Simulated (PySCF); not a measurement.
# Ne⁺, Ne²⁺: excitation energies in ANO-RCC-VTZP

Each state of neon is computed at each level; their differences give the excitation energy. How far do the methods differ?

Program: PySCF 2.14.0. Level of theory: unrestricted determinants in a Gaussian basis, no spin-orbit coupling in the energies. These are calculated values, not measurements, unless marked.

**1. Starting point**

| Item | Value |
| --- | --- |
| Element | neon (Z = 10) |
| Basis | ANO-RCC-VTZP |
| Hamiltonian | the spin-free X2C one-electron Hamiltonian (Gaussian nucleus) |
| State 1 | Ne⁺: [He] 2s1 2p6, 2S determinant (an excited configuration) |
| State 2 | Ne⁺: [He] 2s2 2p4 3s1, high-spin 4P determinant (an excited configuration) |
| State 3 | Ne²⁺: [He] 2s1 2p4 3s1, high-spin 5P determinant (an excited configuration) |
| State 4 | Ne²⁺: [He] 2s2 2p3 3s1, high-spin 5S determinant (an excited configuration) |
| Needed too, but not shown | Ne⁺ [He] 2s2 2p5 (2P), Ne²⁺ [He] 2s2 2p4 (3P) |
| Methods | UHF, LDA, PBE, PBE0, r2SCAN, TPSSh, wB97M-V, HSE06, wB97X-V, ROHF, MP2 |
| Core shells frozen in the correlated runs | valence: 1s2; valence and next inner shell: nothing (for Ne⁺) |

Outer shells as boxes (Hund's rule):

Ne+ [He] 2s1 2p6
```
[He] core
2s [↑ ]
2p [↑↓][↑↓][↑↓]
```

Ne+ [He] 2s2 2p4 3s1
```
[He] core
2s [↑↓]
2p [↑↓][↑ ][↑ ]
3s [↑ ]
```

Ne2+ [He] 2s1 2p4 3s1
```
[He] core
2s [↑ ]
2p [↑↓][↑ ][↑ ]
3s [↑ ]
```

Ne2+ [He] 2s2 2p3 3s1
```
[He] core
2s [↑↓]
2p [↑ ][↑ ][↑ ]
3s [↑ ]
```

One driver process ran all states and methods and kept the integrals in memory. Each run is shown as a PySCF script that sums up its settings (the driver passes frozen orbitals as a list and adds second-order terms of double hybrids); the logs are those of the runs themselves. The driver starts from symmetry-adapted Hartree-Fock orbitals, holds the occupation by maximum overlap and uses a logarithmic radial grid for functionals, so a plain start would take other cycles.

The integrals over 30 functions and the set-up took 0.18 s of CPU time.

**2. Ne⁺ [He] 2s1 2p6**

Level: UHF.

The input, input.py:

```python
from pyscf import gto, scf, dft, mp, cc
import basis_set_exchange as bse
mol = gto.M(atom="Ne 0 0 0", charge=1, spin=1, symmetry="D2h",
            basis=gto.basis.parse(bse.get_basis("ANO-RCC-VTZP", elements=["Ne"], fmt="nwchem")),
            nucmod="G")
mf = scf.UHF(mol).sfx2c1e()
mf.irrep_nelec = {'Ag': (2, 1), 'B1u': (1, 1), 'B2u': (1, 1), 'B3u': (1, 1)}
mf.kernel()
```

Output:

```text
damping factor = 0
level_shift factor = 0
DIIS = <class 'pyscf.scf.diis.CDIIS'>
diis_start_cycle = 1
diis_space = 10
diis_damp = 0
SCF conv_tol = 1e-09
SCF conv_tol_grad = None
number electrons alpha = 5  beta = 4
cycle= 1 E= -126.869884173156  delta_E= -1.38e-10  |g|= 6.6e-06  |ddm|= 9.37e-06
converged SCF energy = -126.869884173156  <S^2> = 0.75679896  2S+1 = 2.0067874
```

CPU time 0.05 s on a shared host, the integrals not counted.

The occupied shells:

```tsv
shell	electrons	mean orbital energy (eV)	spread (eV)	rms radius (bohr)
1s α	1	-917.81	0	0.183
1s β	1	-914.41	0	0.183
2s α	1	-75.443	0	0.932
2p α	3	-45.598	0	1.01
2p β	3	-39.081	0	1.01
```

⟨S²⟩ = 0.757, ⟨L²⟩ = 0.00.

Level: LDA.

input.py, as changed from the run before:

```diff
@@ -5,3 +5,3 @@
             nucmod="G")
-mf = scf.UHF(mol).sfx2c1e()
+mf = dft.UKS(mol, xc="LDA,VWN").sfx2c1e()
 mf.irrep_nelec = {'Ag': (2, 1), 'B1u': (1, 1), 'B2u': (1, 1), 'B3u': (1, 1)}
```

Output:

```text
damping factor = 0
level_shift factor = 0
DIIS = <class 'pyscf.scf.diis.CDIIS'>
diis_start_cycle = 1
diis_space = 10
diis_damp = 0
SCF conv_tol = 1e-09
SCF conv_tol_grad = None
number electrons alpha = 5  beta = 4
XC functionals = LDA,VWN
    P. A. M. Dirac.,  Math. Proc. Cambridge Philos. Soc. 26, 376 (1930)
    F. Bloch.,  Z. Phys. 57, 545 (1929)
    S. H. Vosko, L. Wilk, and M. Nusair.,  Can. J. Phys. 58, 1200 (1980)
cycle= 1 E= -126.711159701119  delta_E= -0.00858  |g|= 0.0112  |ddm|= 0.0699
cycle= 2 E= -126.711200202273  delta_E= -4.05e-05  |g|= 0.00302  |ddm|= 0.00629
cycle= 3 E= -126.711201400601  delta_E= -1.2e-06  |g|= 0.00195  |ddm|= 0.00159
cycle= 4 E= -126.711202133644  delta_E= -7.33e-07  |g|= 0.000273  |ddm|= 0.000749
cycle= 5 E= -126.711202150467  delta_E= -1.68e-08  |g|= 1.17e-05  |ddm|= 0.000109
cycle= 6 E= -126.711202150496  delta_E= -2.91e-11  |g|= 6.38e-08  |ddm|= 4.2e-06
converged SCF energy = -126.711202150496  <S^2> = 0.7510475  2S+1 = 2.0010472
```

CPU time 0.1 s on a shared host, the integrals not counted.

Level: PBE.

input.py, as changed from the run before:

```diff
@@ -5,3 +5,3 @@
             nucmod="G")
-mf = dft.UKS(mol, xc="LDA,VWN").sfx2c1e()
+mf = dft.UKS(mol, xc="PBE").sfx2c1e()
 mf.irrep_nelec = {'Ag': (2, 1), 'B1u': (1, 1), 'B2u': (1, 1), 'B3u': (1, 1)}
```

Output:

```text
damping factor = 0
level_shift factor = 0
DIIS = <class 'pyscf.scf.diis.CDIIS'>
diis_start_cycle = 1
diis_space = 10
diis_damp = 0
SCF conv_tol = 1e-09
SCF conv_tol_grad = None
number electrons alpha = 5  beta = 4
XC functionals = PBE
    J. P. Perdew, K. Burke, and M. Ernzerhof.,  Phys. Rev. Lett. 77, 3865 (1996)
    J. P. Perdew, K. Burke, and M. Ernzerhof.,  Phys. Rev. Lett. 78, 1396 (1997)
    J. P. Perdew, K. Burke, and M. Ernzerhof.,  Phys. Rev. Lett. 77, 3865 (1996)
    J. P. Perdew, K. Burke, and M. Ernzerhof.,  Phys. Rev. Lett. 78, 1396 (1997)
cycle= 1 E= -127.339042459397  delta_E= -0.00499  |g|= 0.0208  |ddm|= 0.0592
cycle= 2 E= -127.339082813571  delta_E= -4.04e-05  |g|= 0.0148  |ddm|= 0.0103
cycle= 3 E= -127.339124044838  delta_E= -4.12e-05  |g|= 0.00237  |ddm|= 0.00564
cycle= 4 E= -127.339125283745  delta_E= -1.24e-06  |g|= 0.000268  |ddm|= 0.000993
cycle= 5 E= -127.339125300847  delta_E= -1.71e-08  |g|= 2.49e-06  |ddm|= 0.000108
cycle= 6 E= -127.339125300849  delta_E= -2.12e-12  |g|= 1.52e-07  |ddm|= 1.44e-06
converged SCF energy = -127.339125300849  <S^2> = 0.75107896  2S+1 = 2.0010787
```

It used 0.15 s of CPU time after the integrals (shared host).

Level: PBE0.

input.py, as changed from the run before:

```diff
@@ -5,3 +5,3 @@
             nucmod="G")
-mf = dft.UKS(mol, xc="PBE").sfx2c1e()
+mf = dft.UKS(mol, xc="PBE0").sfx2c1e()
 mf.irrep_nelec = {'Ag': (2, 1), 'B1u': (1, 1), 'B2u': (1, 1), 'B3u': (1, 1)}
```

Output:

```text
damping factor = 0
level_shift factor = 0
DIIS = <class 'pyscf.scf.diis.CDIIS'>
diis_start_cycle = 1
diis_space = 10
diis_damp = 0
SCF conv_tol = 1e-09
SCF conv_tol_grad = None
number electrons alpha = 5  beta = 4
XC functionals = PBE0
    C. Adamo and V. Barone.,  J. Chem. Phys. 110, 6158 (1999)
    M. Ernzerhof and G. E. Scuseria.,  J. Chem. Phys. 110, 5029 (1999)
cycle= 1 E= -127.296234957397  delta_E= -0.00253  |g|= 0.0197  |ddm|= 0.0398
cycle= 2 E= -127.29630710366  delta_E= -7.21e-05  |g|= 0.0122  |ddm|= 0.0109
cycle= 3 E= -127.296336650913  delta_E= -2.95e-05  |g|= 0.00198  |ddm|= 0.00453
cycle= 4 E= -127.296337911549  delta_E= -1.26e-06  |g|= 8.87e-05  |ddm|= 0.00118
cycle= 5 E= -127.29633791317  delta_E= -1.62e-09  |g|= 4.46e-06  |ddm|= 3.18e-05
cycle= 6 E= -127.296337913177  delta_E= -6.71e-12  |g|= 7.83e-08  |ddm|= 2.73e-06
converged SCF energy = -127.296337913177  <S^2> = 0.75187653  2S+1 = 2.0018757
```

CPU time 0.15 s on a shared host, the integrals not counted.

Level: r2SCAN.

input.py, as changed from the run before:

```diff
@@ -5,3 +5,3 @@
             nucmod="G")
-mf = dft.UKS(mol, xc="PBE0").sfx2c1e()
+mf = dft.UKS(mol, xc="R2SCAN").sfx2c1e()
 mf.irrep_nelec = {'Ag': (2, 1), 'B1u': (1, 1), 'B2u': (1, 1), 'B3u': (1, 1)}
```

Output:

```text
damping factor = 0
level_shift factor = 0
DIIS = <class 'pyscf.scf.diis.CDIIS'>
diis_start_cycle = 1
diis_space = 10
diis_damp = 0
SCF conv_tol = 1e-09
SCF conv_tol_grad = None
number electrons alpha = 5  beta = 4
XC functionals = R2SCAN
    J. W. Furness, A. D. Kaplan, J. Ning, J. P. Perdew, and J. Sun.,  J. Phys. Chem. Lett. 11, 8208-8215 (2020)
    J. W. Furness, A. D. Kaplan, J. Ning, J. P. Perdew, and J. Sun.,  J. Phys. Chem. Lett. 11, 9248-9248 (2020)
    J. W. Furness, A. D. Kaplan, J. Ning, J. P. Perdew, and J. Sun.,  J. Phys. Chem. Lett. 11, 8208-8215 (2020)
    J. W. Furness, A. D. Kaplan, J. Ning, J. P. Perdew, and J. Sun.,  J. Phys. Chem. Lett. 11, 9248-9248 (2020)
cycle= 1 E= -127.336333205621  delta_E= -0.00231  |g|= 0.0255  |ddm|= 0.0387
cycle= 2 E= -127.336411113205  delta_E= -7.79e-05  |g|= 0.0195  |ddm|= 0.015
cycle= 3 E= -127.336484168219  delta_E= -7.31e-05  |g|= 0.00149  |ddm|= 0.00664
cycle= 4 E= -127.336485118867  delta_E= -9.51e-07  |g|= 3.62e-05  |ddm|= 0.00113
cycle= 5 E= -127.336485119198  delta_E= -3.32e-10  |g|= 3.8e-06  |ddm|= 1.58e-05
converged SCF energy = -127.336485119198  <S^2> = 0.75199316  2S+1 = 2.0019922
```

It used 0.31 s of CPU time after the integrals (shared host).

Level: TPSSh.

input.py, as changed from the run before:

```diff
@@ -5,3 +5,3 @@
             nucmod="G")
-mf = dft.UKS(mol, xc="R2SCAN").sfx2c1e()
+mf = dft.UKS(mol, xc="TPSSH").sfx2c1e()
 mf.irrep_nelec = {'Ag': (2, 1), 'B1u': (1, 1), 'B2u': (1, 1), 'B3u': (1, 1)}
```

Output:

```text
damping factor = 0
level_shift factor = 0
DIIS = <class 'pyscf.scf.diis.CDIIS'>
diis_start_cycle = 1
diis_space = 10
diis_damp = 0
SCF conv_tol = 1e-09
SCF conv_tol_grad = None
number electrons alpha = 5  beta = 4
XC functionals = TPSSH
    V. N. Staroverov, G. E. Scuseria, J. Tao, and J. P. Perdew.,  J. Chem. Phys. 119, 12129 (2003)
cycle= 1 E= -127.401402380443  delta_E= -0.00299  |g|= 0.0271  |ddm|= 0.0472
cycle= 2 E= -127.401475920288  delta_E= -7.35e-05  |g|= 0.0195  |ddm|= 0.0146
cycle= 3 E= -127.401549697347  delta_E= -7.38e-05  |g|= 0.00189  |ddm|= 0.00695
cycle= 4 E= -127.401550649181  delta_E= -9.52e-07  |g|= 0.000177  |ddm|= 0.000953
cycle= 5 E= -127.401550656154  delta_E= -6.97e-09  |g|= 2.88e-06  |ddm|= 6.87e-05
cycle= 6 E= -127.401550656159  delta_E= -4.16e-12  |g|= 9.1e-08  |ddm|= 2.37e-06
converged SCF energy = -127.401550656159  <S^2> = 0.75136427  2S+1 = 2.0013638
```

It used 0.37 s of CPU time after the integrals (shared host).

Level: wB97M-V.

input.py, as changed from the run before:

```diff
@@ -5,3 +5,3 @@
             nucmod="G")
-mf = dft.UKS(mol, xc="TPSSH").sfx2c1e()
+mf = dft.UKS(mol, xc="WB97M_V").sfx2c1e()
 mf.irrep_nelec = {'Ag': (2, 1), 'B1u': (1, 1), 'B2u': (1, 1), 'B3u': (1, 1)}
```

Output:

```text
damping factor = 0
level_shift factor = 0
DIIS = <class 'pyscf.scf.diis.CDIIS'>
diis_start_cycle = 1
diis_space = 10
diis_damp = 0
SCF conv_tol = 1e-09
SCF conv_tol_grad = None
number electrons alpha = 5  beta = 4
XC functionals = WB97M_V
    N. Mardirossian and M. Head-Gordon.,  J. Chem. Phys. 144, 214110 (2016)
NLC functional = WB97M_V
cycle= 1 E= -127.361983199933  delta_E= -0.00235  |g|= 0.0136  |ddm|= 0.0398
cycle= 2 E= -127.362067290196  delta_E= -8.41e-05  |g|= 0.00523  |ddm|= 0.00873
cycle= 3 E= -127.362075765144  delta_E= -8.47e-06  |g|= 0.00243  |ddm|= 0.00281
cycle= 4 E= -127.362077359431  delta_E= -1.59e-06  |g|= 0.000111  |ddm|= 0.0012
cycle= 5 E= -127.362077362578  delta_E= -3.15e-09  |g|= 4.08e-06  |ddm|= 5.27e-05
cycle= 6 E= -127.362077362587  delta_E= -9.52e-12  |g|= 1.83e-07  |ddm|= 3.63e-06
converged SCF energy = -127.362077362587  <S^2> = 0.75161592  2S+1 = 2.0016153
```

CPU time 0.62 s on a shared host, the integrals not counted.

Level: HSE06.

input.py, as changed from the run before:

```diff
@@ -5,3 +5,3 @@
             nucmod="G")
-mf = dft.UKS(mol, xc="WB97M_V").sfx2c1e()
+mf = dft.UKS(mol, xc="HSE06").sfx2c1e()
 mf.irrep_nelec = {'Ag': (2, 1), 'B1u': (1, 1), 'B2u': (1, 1), 'B3u': (1, 1)}
```

Output:

```text
damping factor = 0
level_shift factor = 0
DIIS = <class 'pyscf.scf.diis.CDIIS'>
diis_start_cycle = 1
diis_space = 10
diis_damp = 0
SCF conv_tol = 1e-09
SCF conv_tol_grad = None
number electrons alpha = 5  beta = 4
XC functionals = HSE06
    J. Heyd, G. E. Scuseria, and M. Ernzerhof.,  J. Chem. Phys. 118, 8207 (2003)
    J. Heyd, G. E. Scuseria, and M. Ernzerhof.,  J. Chem. Phys. 124, 219906 (2006)
    A. V. Krukau, O. A. Vydrov, A. F. Izmaylov, and G. E. Scuseria.,  J. Chem. Phys. 125, 224106 (2006)
cycle= 1 E= -127.309618190183  delta_E= -0.00275  |g|= 0.0207  |ddm|= 0.0412
cycle= 2 E= -127.309684414515  delta_E= -6.62e-05  |g|= 0.0135  |ddm|= 0.0113
cycle= 3 E= -127.309720478452  delta_E= -3.61e-05  |g|= 0.00189  |ddm|= 0.00497
cycle= 4 E= -127.309721547326  delta_E= -1.07e-06  |g|= 0.000118  |ddm|= 0.00106
cycle= 5 E= -127.309721550274  delta_E= -2.95e-09  |g|= 4.15e-06  |ddm|= 4.36e-05
cycle= 6 E= -127.30972155028  delta_E= -5.88e-12  |g|= 2.1e-08  |ddm|= 2.58e-06
converged SCF energy = -127.30972155028  <S^2> = 0.75189948  2S+1 = 2.0018986
```

It used 0.49 s of CPU time after the integrals (shared host).

Level: wB97X-V.

input.py, as changed from the run before:

```diff
@@ -5,3 +5,3 @@
             nucmod="G")
-mf = dft.UKS(mol, xc="HSE06").sfx2c1e()
+mf = dft.UKS(mol, xc="WB97X_V").sfx2c1e()
 mf.irrep_nelec = {'Ag': (2, 1), 'B1u': (1, 1), 'B2u': (1, 1), 'B3u': (1, 1)}
```

Output:

```text
damping factor = 0
level_shift factor = 0
DIIS = <class 'pyscf.scf.diis.CDIIS'>
diis_start_cycle = 1
diis_space = 10
diis_damp = 0
SCF conv_tol = 1e-09
SCF conv_tol_grad = None
number electrons alpha = 5  beta = 4
XC functionals = WB97X_V
    N. Mardirossian and M. Head-Gordon.,  Phys. Chem. Chem. Phys. 16, 9904-9924 (2014)
NLC functional = WB97X_V
cycle= 1 E= -127.368667397787  delta_E= -0.0028  |g|= 0.0181  |ddm|= 0.0402
cycle= 2 E= -127.368786434271  delta_E= -0.000119  |g|= 0.00857  |ddm|= 0.011
cycle= 3 E= -127.368804015152  delta_E= -1.76e-05  |g|= 0.00264  |ddm|= 0.00355
cycle= 4 E= -127.368806677106  delta_E= -2.66e-06  |g|= 0.00014  |ddm|= 0.00175
cycle= 5 E= -127.368806682373  delta_E= -5.27e-09  |g|= 5.88e-06  |ddm|= 7.21e-05
cycle= 6 E= -127.368806682384  delta_E= -1.03e-11  |g|= 5.79e-08  |ddm|= 3.15e-06
converged SCF energy = -127.368806682384  <S^2> = 0.75160132  2S+1 = 2.0016007
```

CPU time 0.5 s on a shared host, the integrals not counted.

**3. Ne⁺ [He] 2s1 2p6, continued**

Level: ROHF.

Output:

```text
damping factor = 0
level_shift factor = 0
DIIS = <class 'pyscf.scf.diis.CDIIS'>
diis_start_cycle = 1
diis_space = 10
diis_damp = 0
SCF conv_tol = 1e-09
SCF conv_tol_grad = None
irrep_nelec {'Ag': (2, 1), 'B1g': (0, 0), 'B2g': (0, 0), 'B3g': (0, 0), 'Au': (0, 0), 'B1u': (1, 1), 'B2u': (1, 1), 'B3u': (1, 1)}
HOMO (B1u) = -1.55030560434522  LUMO (B3u) = 0.433979422246761
cycle= 1 E= -126.865638252819  delta_E= 0.00425  |g|= 0.0193  |ddm|= 0.0826
HOMO (B1u) = -1.55633536823101  LUMO (B3u) = 0.43848853841193
cycle= 2 E= -126.86573725405  delta_E= -9.9e-05  |g|= 0.00563  |ddm|= 0.00939
HOMO (B1u) = -1.55278833659016  LUMO (B3u) = 0.43949000020743
cycle= 3 E= -126.865740071026  delta_E= -2.82e-06  |g|= 0.00135  |ddm|= 0.00121
HOMO (B1u) = -1.55319468976866  LUMO (B3u) = 0.439418975639982
cycle= 4 E= -126.865740275537  delta_E= -2.05e-07  |g|= 1.89e-05  |ddm|= 0.000371
HOMO (B1u) = -1.55319003018006  LUMO (B3u) = 0.439420334013409
cycle= 5 E= -126.865740275584  delta_E= -4.77e-11  |g|= 2.01e-06  |ddm|= 4.37e-06
converged SCF energy = -126.865740275584
```

CPU time 0.02 s on a shared host, the integrals not counted.

Restricted open-shell Hartree-Fock on the same occupation, started from the unrestricted density.

Level: MP2 (valence).

input.py: that of step 2 with these lines changed.

```diff
@@ -5,4 +5,5 @@
             nucmod="G")
-mf = dft.UKS(mol, xc="WB97X_V").sfx2c1e()
+mf = scf.UHF(mol).sfx2c1e()
 mf.irrep_nelec = {'Ag': (2, 1), 'B1u': (1, 1), 'B2u': (1, 1), 'B3u': (1, 1)}
 mf.kernel()
+mp.UMP2(mf, frozen=1).kernel()
```

No log was kept for this step.

CPU time 0.01 s on a shared host, the integrals not counted.

With 7 electrons correlated, the MP2 correlation energy is -0.27734 hartree (-0.06033 same spin, -0.21701 opposite spin); the SCS form gives -0.28053. Largest pairs of shells: 2p-2p -0.2444, 2s-2p -0.0329, 2s-2s 0.0000.

Level: MP2 (valence and next inner shell).

input.py, as changed from the run before:

```diff
@@ -8,2 +8,2 @@
 mf.kernel()
-mp.UMP2(mf, frozen=1).kernel()
+mp.UMP2(mf, frozen=0).kernel()
```

This step left no log, only its results.

It used 0.01 s of CPU time after the integrals (shared host).

With 9 electrons correlated, the MP2 correlation energy is -0.28975 hartree (-0.06492 same spin, -0.22482 opposite spin); the SCS form gives -0.29143. Largest pairs of shells: 2p-2p -0.2444, 2s-2p -0.0329, 1s-2p -0.0090, 1s-1s -0.0030, 1s-2s -0.0004.

Radial density 4πr²ρ of Ne⁺ at UHF:

```tsv
r (bohr)	density	spin density
0.00314	0.0765	0.002
0.00529	0.203	0.006
0.00889	0.524	0.016
0.0150	1.30	0.039
0.0252	2.96	0.088
0.0423	5.93	0.171
0.0712	9.48	0.251
0.120	10.6	0.203
0.201	7.35	0.041
0.339	5.47	0.414
0.570	7.36	1.340
0.958	5.38	0.940
1.61	1.32	0.065
2.71	0.0786	-0.016
4.56	0.000647	0.000
```

(Continued in part 2 of 4.)
